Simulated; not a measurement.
# Li2AgPd: a trial structure relaxed

Where does this trial cell of Li2AgPd go when cell and atoms are let free?

Computed with an electronic-structure code (DFT PBE, scalar-relativistic, plane waves, PAW, unless a step's input says otherwise).

## (1) Starting point

The structure is hexagonal, space group P-6m2 (No. 187). The conventional cell has a = 3.129 Å, b = 3.129 Å, c = 7.567 Å, α = 90.00°, β = 90.00°, γ = 120.00°. Li (site symmetry 3m) has 3 Ag at 2.26 Å and 1 Pd at 2.42 Å as nearest neighbours. Around Ag (site symmetry -6m2) lie 6 Li at 2.26 Å. Pd (site symmetry -6m2) has 2 Li at 2.42 Å as nearest neighbours.

Coordinates:

```cif
data_structure
_symmetry_space_group_name_H-M 'P 1'
_symmetry_Int_Tables_number 1
_cell_length_a 3.1291
_cell_length_b 3.1291
_cell_length_c 7.5670
_cell_angle_alpha 90.000
_cell_angle_beta 90.000
_cell_angle_gamma 120.000
_cell_volume 64.17
loop_
_atom_site_label
_atom_site_type_symbol
_atom_site_fract_x
_atom_site_fract_y
_atom_site_fract_z
_atom_site_occupancy
Li1 Li 0.66667 0.33333 0.18001 1
Li2 Li 0.66667 0.33333 0.81999 1
Ag1 Ag 0.00000 0.00000 0.00000 1
Pd1 Pd 0.66667 0.33333 0.50000 1
```

The cell is invented: random cell by space group and Wyckoff sites (P-6m2, No. 187). Lengths come from tabulated atomic sizes and are only a guess.

## (2) A first look at the guess

Contents of input.yaml:

```yaml
crystal:
  lattice:
    - [3.12913903, 0.0, 0.0]
    - [-1.56456951, 2.70991389, 0.0]
    - [0.0, 0.0, 7.56698051]
  atoms:
    - { symbol: Li, position: [0.66666667, 0.33333333, 0.18001484] }
    - { symbol: Li, position: [0.66666667, 0.33333333, 0.81998516] }
    - { symbol: Ag, position: [0.0, 0.0, 0.0] }
    - { symbol: Pd, position: [0.66666667, 0.33333333, 0.5] }
basis:
  ecutwfc: 420
kpoints:
  mp_grid: { grid: [6, 6, 2] }
hamiltonian:
  xc: pbe
scf:
  occupations: { method: gaussian, width: 0.1 }
  lower_state_search: "off"
output:
  forces: true
  stress: true
  eigenvalues: true
```

Started as:

```console
$ dft run input.yaml --threads 1 --pin off --max-ram 2560MiB --backend cpu --events-out ev --progress --plain --runs-dir out
```

Log (excerpt; [...] marks lines left out):

```text
Warning: RAYON_NUM_THREADS=1 ignored (pool sized by the plan → 1); use --threads N
[...]
Pseudopotentials: kind: paw
Pseudopotential: Li, paw, valence charge 3, recommended cutoff 420 eV (normal), Li.paw
Pseudopotential: Ag, paw, valence charge 19, recommended cutoff 420 eV (normal), Ag.paw
Pseudopotential: Pd, paw, valence charge 18, recommended cutoff 420 eV (normal), Pd.paw
Functional definition: PBE
[...]
Crystal: 4 atoms, lattice volume = 64.166 Å³
Basis set: ecut = 420 eV, 1249 PW (Γ), exchange–correlation on 48×48×108 points (8 copies of the dense FFT grid, shifted against one another)
Bands: 26, of which v1, the nominal top of the filled ones, is band 22 counted from 1 (21 counted from 0)
[...]
SCF converged after 8 iterations
Free energy (F): -14971.397007 eV
[...]
E sigma→0 (E₀):  -14971.391566 eV
Entropy (-TS):   -0.010882 eV (-2.720 meV/atom)
Fermi energy:    9.673211 eV
[...]
--- Forces (eV/Å), atoms counted from 1 ---
  atom   1  Li    -0.00000000     0.00000000     2.62622743
  atom   2  Li    -0.00000000     0.00000000    -2.62622743
  atom   3  Ag     0.00000000    -0.00000000     0.00000000
  atom   4  Pd     0.00000000    -0.00000000     0.00000000
[...]
--- Stress (GPa, compression-positive) ---
        2.733532       0.000000      -0.000000
       -0.000000       2.733532       0.000000
       -0.000000       0.000000      15.065453
  P = ⅓ Tr σ = 6.8442 GPa (68.442 kbar)
--- Band table (eV; the first three rows and the last of 14) ---
[... band rows left out ...]
[...]
```

It took 1.4 s on 1 thread of Intel Xeon Platinum 8488C (Sapphire Rapids), shared host; peak memory 0.38 GiB.

The probe gives pressure 6.8 GPa, largest force 2.63 eV/Å, gap on this mesh none (metal). A guess like this is first relaxed loosely on the coarse mesh.

## (3) A loose first relaxation

input.yaml, as its differences from that of step 2:

```diff
@@ -23 +23,6 @@
   eigenvalues: true
+relax:
+  adjacent_minimum: "off"
+  f_tol: 0.04
+  max_steps: 70
+  cell: { stress_tol: 0.4 }
```

Started as:

```console
$ dft run input.yaml --threads 1 --pin off --max-ram 2560MiB --backend cpu --events-out ev --progress --plain --runs-dir out
```

Log:

```text
Warning: RAYON_NUM_THREADS=1 ignored (pool sized by the plan → 1); use --threads N
Engine: dft, x86_64-unknown-linux-gnu
Pseudopotentials: kind: paw
Pseudopotential: Li, paw, valence charge 3, recommended cutoff 420 eV (normal), Li.paw
Pseudopotential: Ag, paw, valence charge 19, recommended cutoff 420 eV (normal), Ag.paw
Pseudopotential: Pd, paw, valence charge 18, recommended cutoff 420 eV (normal), Pd.paw
Functional definition: PBE
  parameter kappa = 0.804
  parameter beta = 0.06672455060314922
  exchange = pbe_x(kappa = kappa, mu = beta*pi^2/3)
  correlation = pbe_c(beta = beta)
Crystal: 4 atoms, lattice volume = 64.166 Å³
Basis set: ecut = 420 eV, 1249 PW (Γ), exchange–correlation on 48×48×108 points (8 copies of the dense FFT grid, shifted against one another)
Bands: 26, of which v1, the nominal top of the filled ones, is band 22 counted from 1 (21 counted from 0)
Symmetry: 12 space group operations
Space group: P-6m2 (ITA 187), of the structure as read, at distance tolerance 4.0e-5 Å
k-points: 14 of 72 (time reversal used)
Non-local potential: Li, projectors of the file, l = 0: 3, l = 1: 2, l = 2: 1
Non-local potential: Ag, projectors of the file, l = 0: 3, l = 1: 2, l = 2: 2, l = 3: 1
Non-local potential: Pd, projectors of the file, l = 0: 2, l = 1: 2, l = 2: 2, l = 3: 1
PAW form: soft (Blöchl's): semilocal exchange-correlation on the pseudo side does not see the compensation charge
PAW one-centre angular grid: Li, 110 points (default); XC on 64 Gauss nodes
PAW one-centre angular grid: Ag, 590 points (default); XC on 64 Gauss nodes
PAW one-centre angular grid: Pd, 590 points (default); XC on 64 Gauss nodes
Initial density: superposition of atomic densities (neutral atoms: chi_scale 0, normalization atom), corrected by the library's trained network
Initial wavefunctions: pseudopotential atomic-orbital guess
Functional: x = pbe(κ = 0.804, μ = 0.2195149727645171), c = pbe(β = 0.06672455060314922)
SCF iter   1: F=—  HF=-14971.408288 eV  |F-HF|=—  |Δ(HF+E_count)|=         —  Δρ=4.08e-3  dr2=6.43e-2  ethr=1.77e-3  ⟨swp⟩=5.6  Hψ=1431  notcnv=0
preconditioner: auto → Resta (q_TF=auto, 2.552 Å⁻¹)  ε∞=10.1  [insulator: Δε(μ)=0.162 eV  Ē_g=7.380 eV  σ=0.100 eV  W_gap=0.70  n_scr=24 (ndim 8)  ℏωp=22.2 eV  f_vac=0.000  D(μ)=1.30/eV (n_scr^D=4)  ε∞_Penn≈10.1]
SCF iter   2: F=—  HF=-14971.401683 eV  |F-HF|=—  |Δ(HF+E_count)|=   6.61e-3  Δρ=2.57e-3  dr2=3.04e-2  ethr=1.50e-4  ⟨swp⟩=1.0  Hψ=476  notcnv=0
SCF iter   3: F=—  HF=-14971.397770 eV  |F-HF|=—  |Δ(HF+E_count)|=   3.91e-3  Δρ=2.15e-3  dr2=1.17e-2  ethr=7.08e-5  ⟨swp⟩=1.6  Hψ=384  notcnv=0
SCF iter   4: F=—  HF=-14971.397147 eV  |F-HF|=—  |Δ(HF+E_count)|=   6.23e-4  Δρ=8.90e-4  dr2=2.14e-3  ethr=2.71e-5  ⟨swp⟩=1.0  Hψ=359  notcnv=0
SCF iter   5: F=—  HF=-14971.397023 eV  |F-HF|=—  |Δ(HF+E_count)|=   1.24e-4  Δρ=1.97e-4  dr2=6.70e-5  ethr=4.99e-6  ⟨swp⟩=1.0  Hψ=359  notcnv=0
SCF iter   6: F=—  HF=-14971.397007 eV  |F-HF|=—  |Δ(HF+E_count)|=   1.54e-5  Δρ=3.38e-5  dr2=2.47e-6  ethr=1.56e-7  ⟨swp⟩=1.5  Hψ=376  notcnv=0
SCF iter   7: F=—  HF=-14971.397007 eV  |F-HF|=—  |Δ(HF+E_count)|=   3.52e-8  Δρ=1.13e-5  dr2=1.28e-7  ethr=5.75e-9  ⟨swp⟩=1.4  Hψ=366  notcnv=0
SCF iter   8: F=-14971.397007 eV  HF=-14971.397007 eV  |F-HF|=2.35e-9  |Δ(HF+E_count)|=   1.20e-8  Δρ=2.26e-6  dr2=4.60e-9  ethr=2.33e-10  ⟨swp⟩=5.2  Hψ=1188  notcnv=0
SCF 1 converged in 8 iterations: F = -14971.397007 eV  dr2 = 4.60e-9
relax step   1: F+E_penalty+E_count = -14971.39700741 eV  Δ(F+E_penalty+E_count) = +0.000e0 eV  max|allowed force component| = 2.626e0 eV/Å  Δτ_max = 0.0000 Å  P = +6.844 GPa  Ω = 64.166 Å³  (8 SCF iters, dr2 threshold 1.00e-7 eV, accepted)
Crystal: 4 atoms, lattice volume = 63.285 Å³
Basis set: ecut = 420 eV, 1215 PW (Γ), exchange–correlation on 48×48×108 points (8 copies of the dense FFT grid, shifted against one another)
Initial density: handed on by an earlier stage of this run
Initial wavefunctions: those handed on with the density
iter 1 solved again at ethr=7.75e-4 eV; its pass at ethr=3.10e-3 eV (dr2=3.33e-1 eV) is discarded
SCF iter   1: F=—  HF=-14972.470358 eV  |F-HF|=—  |Δ(HF+E_count)|=         —  Δρ=1.15e-2  dr2=3.33e-1  ethr=7.75e-4  ⟨swp⟩=1.0  Hψ=1762  notcnv=0
preconditioner: auto → Kerker (q_TF=auto, 2.558 Å⁻¹)  [metal: Δε(μ)=0.025 eV  Ē_g=7.349 eV  σ=0.100 eV  W_gap=0.14  n_scr=24 (ndim 8)  ℏωp=22.4 eV  f_vac=0.000  D(μ)=1.46/eV (n_scr^D=4)]
SCF iter   2: F=—  HF=-14972.457208 eV  |F-HF|=—  |Δ(HF+E_count)|=   1.32e-2  Δρ=6.77e-3  dr2=1.50e-1  ethr=7.75e-4  ⟨swp⟩=1.0  Hψ=364  notcnv=0
preconditioner: auto → Resta (q_TF=auto, 2.558 Å⁻¹)  ε∞=10.2  [insulator: Δε(μ)=0.143 eV  Ē_g=7.371 eV  σ=0.100 eV  W_gap=0.67  n_scr=24 (ndim 8)  ℏωp=22.4 eV  f_vac=0.000  D(μ)=1.02/eV (n_scr^D=4)  ε∞_Penn≈10.2]
SCF iter   3: F=—  HF=-14972.435926 eV  |F-HF|=—  |Δ(HF+E_count)|=   2.13e-2  Δρ=3.84e-3  dr2=4.94e-2  ethr=3.49e-4  ⟨swp⟩=2.0  Hψ=423  notcnv=0
SCF iter   4: F=—  HF=-14972.429738 eV  |F-HF|=—  |Δ(HF+E_count)|=   6.19e-3  Δρ=2.66e-3  dr2=2.02e-2  ethr=1.15e-4  ⟨swp⟩=1.0  Hψ=476  notcnv=0
SCF iter   5: F=—  HF=-14972.425881 eV  |F-HF|=—  |Δ(HF+E_count)|=   3.86e-3  Δρ=7.80e-4  dr2=3.69e-4  ethr=4.70e-5  ⟨swp⟩=1.9  Hψ=388  notcnv=0
SCF iter   6: F=—  HF=-14972.425794 eV  |F-HF|=—  |Δ(HF+E_count)|=   8.72e-5  Δρ=2.37e-4  dr2=8.28e-5  ethr=8.59e-7  ⟨swp⟩=2.4  Hψ=705  notcnv=0
SCF iter   7: F=—  HF=-14972.425785 eV  |F-HF|=—  |Δ(HF+E_count)|=   8.76e-6  Δρ=1.04e-4  dr2=7.14e-6  ethr=1.93e-7  ⟨swp⟩=2.0  Hψ=459  notcnv=0
SCF iter   8: F=—  HF=-14972.425785 eV  |F-HF|=—  |Δ(HF+E_count)|=   1.30e-7  Δρ=2.80e-5  dr2=8.54e-7  ethr=1.66e-8  ⟨swp⟩=2.1  Hψ=563  notcnv=0
SCF iter   9: F=-14972.425785 eV  HF=-14972.425785 eV  |F-HF|=1.54e-8  |Δ(HF+E_count)|=   3.26e-8  Δρ=5.36e-6  dr2=3.46e-8  ethr=9.30e-10  ⟨swp⟩=6.2  Hψ=1342  notcnv=0
SCF 2 converged in 9 iterations: F = -14972.425785 eV  dr2 = 3.46e-8
relax step   2: F+E_penalty+E_count = -14972.42578500 eV  Δ(F+E_penalty+E_count) = -1.029e0 eV  max|allowed force component| = 1.338e0 eV/Å  Δτ_max = 0.1947 Å  P = +3.395 GPa  Ω = 63.285 Å³  energy of the carried Pulay correction = +1.924e-4 eV  (9 SCF iters, dr2 threshold 4.00e-7 eV, accepted)
Crystal: 4 atoms, lattice volume = 62.512 Å³
Basis set: ecut = 420 eV, 1191 PW (Γ), exchange–correlation on 48×48×108 points (8 copies of the dense FFT grid, shifted against one another)
iter 1 solved again at ethr=5.78e-4 eV; its pass at ethr=3.10e-3 eV (dr2=2.49e-1 eV) is discarded
SCF iter   1: F=—  HF=-14972.971107 eV  |F-HF|=—  |Δ(HF+E_count)|=         —  Δρ=8.85e-3  dr2=2.49e-1  ethr=5.78e-4  ⟨swp⟩=1.0  Hψ=1784  notcnv=0
preconditioner: auto → Kerker (q_TF=auto, 2.563 Å⁻¹)  [metal: Δε(μ)=0.134 eV  Ē_g=7.352 eV  σ=0.100 eV  W_gap=0.48  n_scr=12 (ndim 8)  ℏωp=22.5 eV  f_vac=0.000  D(μ)=1.39/eV (n_scr^D=4)]
SCF iter   2: F=—  HF=-14972.962470 eV  |F-HF|=—  |Δ(HF+E_count)|=   8.64e-3  Δρ=5.78e-3  dr2=1.53e-1  ethr=5.78e-4  ⟨swp⟩=1.0  Hψ=364  notcnv=0
preconditioner: auto → none  [insulator: Δε(μ)=0.193 eV  Ē_g=7.365 eV  σ=0.100 eV  W_gap=0.52  n_scr=12 (ndim 8)  ℏωp=22.5 eV  f_vac=0.000  D(μ)=1.20/eV (n_scr^D=4)  ε∞_Penn≈10.4]
SCF iter   3: F=—  HF=-14972.947267 eV  |F-HF|=—  |Δ(HF+E_count)|=   1.52e-2  Δρ=2.23e-3  dr2=2.65e-3  ethr=3.56e-4  ⟨swp⟩=2.0  Hψ=416  notcnv=0
SCF iter   4: F=—  HF=-14972.946544 eV  |F-HF|=—  |Δ(HF+E_count)|=   7.23e-4  Δρ=7.61e-4  dr2=1.83e-4  ethr=6.16e-6  ⟨swp⟩=2.0  Hψ=633  notcnv=0
SCF iter   5: F=—  HF=-14972.946405 eV  |F-HF|=—  |Δ(HF+E_count)|=   1.39e-4  Δρ=1.81e-4  dr2=1.06e-4  ethr=4.25e-7  ⟨swp⟩=2.0  Hψ=624  notcnv=0
SCF iter   6: F=—  HF=-14972.946398 eV  |F-HF|=—  |Δ(HF+E_count)|=   7.28e-6  Δρ=4.77e-5  dr2=9.43e-6  ethr=2.46e-7  ⟨swp⟩=1.0  Hψ=358  notcnv=0
SCF iter   7: F=-14972.946397 eV  HF=-14972.946397 eV  |F-HF|=2.11e-8  |Δ(HF+E_count)|=   6.90e-7  Δρ=9.59e-6  dr2=6.23e-8  ethr=9.30e-10  ⟨swp⟩=4.3  Hψ=1473  notcnv=0
SCF 3 converged in 7 iterations: F = -14972.946397 eV  dr2 = 6.23e-8
relax step   3: F+E_penalty+E_count = -14972.94639710 eV  Δ(F+E_penalty+E_count) = -5.206e-1 eV  max|allowed force component| = 4.289e-1 eV/Å  Δτ_max = 0.1444 Å  P = +2.174 GPa  Ω = 62.512 Å³  energy of the carried Pulay correction = +3.635e-4 eV  (7 SCF iters, dr2 threshold 4.00e-7 eV, accepted)
[... from here on, the SCF cycles and remarks between the steps are left out ...]
relax step   4: F+E_penalty+E_count = -14973.15444290 eV  Δ(F+E_penalty+E_count) = -2.080e-1 eV  max|allowed force component| = 1.420e-1 eV/Å  Δτ_max = 0.0759 Å  P = +1.830 GPa  Ω = 62.259 Å³  energy of the carried Pulay correction = +4.200e-4 eV  (8 SCF iters, dr2 threshold 4.00e-7 eV, accepted)
relax step   5: F+E_penalty+E_count = -14973.23394091 eV  Δ(F+E_penalty+E_count) = -7.950e-2 eV  max|allowed force component| = 2.393e-2 eV/Å  Δτ_max = 0.0525 Å  P = -1.011 GPa  Ω = 64.597 Å³  energy of the carried Pulay correction = -9.327e-5 eV  (8 SCF iters, dr2 threshold 4.00e-7 eV, accepted)
relax step   6: F+E_penalty+E_count = -14973.21881254 eV  Δ(F+E_penalty+E_count) = +1.513e-2 eV  max|allowed force component| = 6.252e-2 eV/Å  Δτ_max = 0.0346 Å  P = +1.501 GPa  Ω = 62.097 Å³  energy of the carried Pulay correction = +4.561e-4 eV  (7 SCF iters, dr2 threshold 4.00e-7 eV, rejected (line search))
relax step   7: F+E_penalty+E_count = -14973.24238215 eV  Δ(F+E_penalty+E_count) = -8.441e-3 eV  max|allowed force component| = 1.451e-2 eV/Å  Δτ_max = 0.0132 Å  P = -0.224 GPa  Ω = 63.692 Å³  energy of the carried Pulay correction = +1.032e-4 eV  (9 SCF iters, accepted)
relax step   8: F+E_penalty+E_count = -14973.27167111 eV  Δ(F+E_penalty+E_count) = -2.929e-2 eV  max|allowed force component| = 9.581e-3 eV/Å  Δτ_max = 0.0000 Å  P = +0.613 GPa  Ω = 63.692 Å³  stress off target by 2.03e0 GPa  SCF on the basis re-selected at this cell (its energy is not comparable with the rows above)  (7 SCF iters)
relax step   9: F+E_penalty+E_count = -14973.27698081 eV  Δ(F+E_penalty+E_count) = -5.310e-3 eV  max|allowed force component| = 1.331e-2 eV/Å  Δτ_max = 0.0069 Å  P = +0.147 GPa  Ω = 64.290 Å³  energy of the carried Pulay correction = -1.294e-4 eV  (7 SCF iters, dr2 threshold 4.00e-7 eV, accepted)
relax step  10: F+E_penalty+E_count = -14973.27763223 eV  Δ(F+E_penalty+E_count) = -6.514e-4 eV  max|allowed force component| = 6.985e-3 eV/Å  Δτ_max = 0.0005 Å  P = -0.017 GPa  Ω = 64.517 Å³  energy of the carried Pulay correction = -1.786e-4 eV  (6 SCF iters, dr2 threshold 4.00e-7 eV, accepted)
iter 1 solved again at ethr=1.60e-8 eV; its pass at ethr=3.10e-3 eV (dr2=6.89e-6 eV) is discarded
SCF iter   1: F=—  HF=-14973.277751 eV  |F-HF|=—  |Δ(HF+E_count)|=         —  Δρ=7.33e-5  dr2=2.02e-7  ethr=1.60e-8  ⟨swp⟩=3.5  Hψ=2295  notcnv=0
preconditioner: auto → none  [insulator: Δε(μ)=0.117 eV  Ē_g=7.163 eV  σ=0.100 eV  W_gap=0.56  n_scr=6 (ndim 8)  ℏωp=22.2 eV  f_vac=0.000  D(μ)=3.40/eV (n_scr^D=38)  ε∞_Penn≈10.6]
SCF iter   2: F=—  HF=-14973.277783 eV  |F-HF|=—  |Δ(HF+E_count)|=   3.19e-5  Δρ=3.58e-5  dr2=4.61e-8  ethr=4.71e-10  ⟨swp⟩=2.0  Hψ=553  notcnv=0
SCF iter   3: F=—  HF=-14973.277789 eV  |F-HF|=—  |Δ(HF+E_count)|=   5.84e-6  Δρ=9.76e-6  dr2=3.47e-8  ethr=1.07e-10  ⟨swp⟩=2.0  Hψ=591  notcnv=0
iter 4 did not close the SCF: its close was put off for the readings that it lacked (scf_convergence_deferred on its scf_iter line)
SCF iter   4: F=-14973.277789 eV  HF=-14973.277789 eV  |F-HF|=6.96e-8  |Δ(HF+E_count)|=   3.16e-7  Δρ=3.80e-6  dr2=9.24e-10  ethr=8.08e-11  ⟨swp⟩=2.2  Hψ=510  notcnv=0
iter 5 did not close the SCF: its close was put off for the readings that it lacked (scf_convergence_deferred on its scf_iter line)
SCF iter   5: F=-14973.277789 eV  HF=-14973.277789 eV  |F-HF|=2.26e-9  |Δ(HF+E_count)|=   6.78e-8  Δρ=7.14e-7  dr2=3.76e-11  ethr=2.15e-12  ⟨swp⟩=2.0  Hψ=480  notcnv=0
SCF iter   6: F=-14973.277789 eV  HF=-14973.277789 eV  |F-HF|=5.82e-11  |Δ(HF+E_count)|=   2.21e-9  Δρ=1.45e-7  dr2=2.79e-12  ethr=1.00e-12  ⟨swp⟩=2.0  Hψ=872  notcnv=0
SCF 11 converged in 6 iterations: F = -14973.277789 eV  dr2 = 2.79e-12
relax step  11: F+E_penalty+E_count = -14973.27778897 eV  Δ(F+E_penalty+E_count) = -1.567e-4 eV  max|allowed force component| = 6.994e-3 eV/Å  Δτ_max = 0.0000 Å  P = -0.019 GPa  Ω = 64.517 Å³  stress off target by 2.99e-2 GPa  SCF on the basis re-selected at this cell (its energy is not comparable with the rows above)  (6 SCF iters)
basis re-selected at this cell: Δ(F+E_penalty+E_count) = -1.567e-4 eV, ΔP = -0.003 GPa vs the last step (what re-selecting the basis moved, of the pressure what is left beyond the Pulay correction that the steps carried, after the strain that the cell walked since its last selection, with what the two solves' SCF thresholds leave and, on support functions, any second-order correction that the steps lacked; it is no measure of the basis error at this ecutwfc). This SCF's stress stands 2.99e-2 GPa from its target on what of the cell is left free (relax.cell.stress_tol is 4.00e-1 GPa) and its largest allowed force component is 6.99e-3 eV/Å (relax.f_tol is 4.00e-2 eV/Å): within both
SCF converged after 6 iterations
Free energy (F): -14973.277789 eV
Harris-Foulkes:  -14973.277789 eV  (|F-HF|=5.82e-11)
Internal energy: -14973.260796 eV  (E = F + TS)
E sigma→0 (E₀):  -14973.269292 eV
Entropy (-TS):   -0.016993 eV (-4.248 meV/atom)
Fermi energy:    9.860994 eV
--- Per-component energies (eV) ---
  E_band       = -816.362963
  E_kinetic    = 1085.842952
  E_local      = -6439.344667  (includes V_loc(G=0)·N_el)
  E_nonlocal   = 229.787897
  E_hartree    = 2773.806734
  E_xc         = -374.879482
  E_vxc        = -473.912610  (∫ρ·V_xc dr)
  E_paw        = -7694.092347  (= ΣΔE_a)
  E_vpaw       = -766.350456  (= ΣTr[D̂ρ^β])
  E_aug_tail   = 0.000528  (compensation charges beyond the density's cutoff)
  E_ewald      = -4554.382411
  E_smearing   = -0.016993  (= −TS)
  E_closure    = 0.000000  (closes the sum)
  Σ components = -14973.277789   (vs F -14973.277789, Δ=0.00e0)
--- Forces (eV/Å), atoms counted from 1 ---
  atom   1  Li     0.00000000    -0.00000000     0.00699416
  atom   2  Li     0.00000000    -0.00000000    -0.00699416
  atom   3  Ag    -0.00000000     0.00000000    -0.00000000
  atom   4  Pd     0.00000000     0.00000000    -0.00000000
  max |Σ_I F_I| component: 6.98e-18 eV/Å
--- Stress (GPa, compression-positive) ---
       -0.029943       0.000000      -0.000000
        0.000000      -0.029943      -0.000000
       -0.000000      -0.000000       0.001612
  P = ⅓ Tr σ = -0.0194 GPa (-0.194 kbar)
--- Band table (eV; the first three rows and the last of 14) ---
  k-point 0: bands = ["-82.2052", "-73.8785", "-45.7538", "-45.5538", "-45.5538", "-39.6057", "-39.5012", "-39.5012", "-36.3996", "-36.3953", "3.3264", "4.5965", "5.2524", "5.2679", "5.2679", "6.2262", "6.2262", "6.7553", "7.3221", "7.7752", "7.7752", "8.9928", "8.9928", "10.1151", "14.5133", "20.4539"]
  k-point 1: bands = ["-82.2052", "-73.8785", "-45.7539", "-45.5538", "-45.5538", "-39.6057", "-39.5012", "-39.5012", "-36.3993", "-36.3956", "3.3324", "4.8062", "4.9162", "5.2679", "5.2679", "6.2262", "6.2262", "6.5753", "7.7752", "7.7752", "8.3615", "8.9870", "8.9928", "8.9928", "16.7377", "16.8459"]
  k-point 2: bands = ["-82.2017", "-73.8728", "-45.7494", "-45.5909", "-45.5632", "-39.5988", "-39.5558", "-39.5147", "-36.3928", "-36.3886", "4.0052", "4.9276", "5.1361", "5.4972", "5.6683", "5.9231", "6.1418", "7.0054", "7.4585", "7.5584", "8.2468", "8.8863", "8.9610", "11.4863", "14.5693", "20.4138"]
  k-point 13: bands = ["-82.1892", "-73.8528", "-45.7338", "-45.6582", "-45.6577", "-39.6536", "-39.6536", "-39.5747", "-36.3687", "-36.3650", "4.9981", "5.0045", "5.2434", "5.3037", "5.6413", "7.3721", "7.3851", "7.6254", "7.6311", "8.0521", "12.6028", "12.7534", "12.7676", "13.3784", "14.0901", "15.9575"]
--- Relaxed structure (9 steps of the walk, 8 accepted, 2 SCFs on fresh bases) ---
  F+E_penalty+E_count = -14973.27778897 eV   max|allowed force component| = 6.994e-3 eV/Å   (the final SCF, on the basis selected at the relaxed cell)
  cell:  # Å, volume = 64.5170 Å³
    - [2.844536270325793, -2.6241943546030136e-9, 7.526637976655478e-35]
    - [-1.4222681328902778, 2.463440673400473, -3.763318982314391e-35]
    - [1.8201148095265356e-34, 8.082933475990364e-50, 9.207052180471218]
  atoms:
    - { symbol: Li, position: [0.6666666666666667, 0.3333333333333334, 0.244379754637883] }
    - { symbol: Li, position: [0.6666666666666667, 0.3333333333333334, 0.7556202453621171] }
    - { symbol: Ag, position: [-4.6259292830578285e-17, 9.251858400679537e-18, 7.418412301374843e-68] }
    - { symbol: Pd, position: [0.6666666666666667, 0.3333333333333334, 0.5] }
```

Wall time 18 s (1 thread of Intel Xeon Platinum 8488C (Sapphire Rapids), shared host); peak memory 0.4 GiB.

Relaxation path:

```csv
step,energy from step 1 (eV/cell),largest force component (eV/Å),pressure (GPa),volume (Å³)
1,0.0000,2.6262,6.84,64.17
2,-1.0288,1.3376,3.39,63.28
3,-1.5494,0.4289,2.17,62.51
4,-1.7574,0.1420,1.83,62.26
5,-1.8369,0.0239,-1.01,64.60
6,-1.8218,0.0625,1.50,62.10
7,-1.8454,0.0145,-0.22,63.69
8,-1.8747,0.0096,0.61,63.69
9,-1.8800,0.0133,0.15,64.29
10,-1.8806,0.0070,-0.02,64.52
11,-1.8808,0.0070,-0.02,64.52
```

Step 1 is the start. Steps 8, 11 each repeat the geometry before them on a plane-wave basis chosen anew, so the energy can jump there without any move. Step 6 was tried and not accepted.

|  | before | after | change |
| --- | --- | --- | --- |
| a (Å) | 3.129 | 2.845 | -9.1 % |
| b (Å) | 3.129 | 2.845 | -9.1 % |
| c (Å) | 7.567 | 9.207 | +21.7 % |
| volume (Å³/atom) | 16.04 | 16.13 | +0.5 % |
| shortest distance (Å) | 2.263 | 2.354 | +4.0 % |
| space group (0.01 Å) | P-6m2 | P-6m2 | same |

Forces and stress were held to the start's 12 operations: a distortion of lower symmetry was not tested.

[end of part 1 of 3]
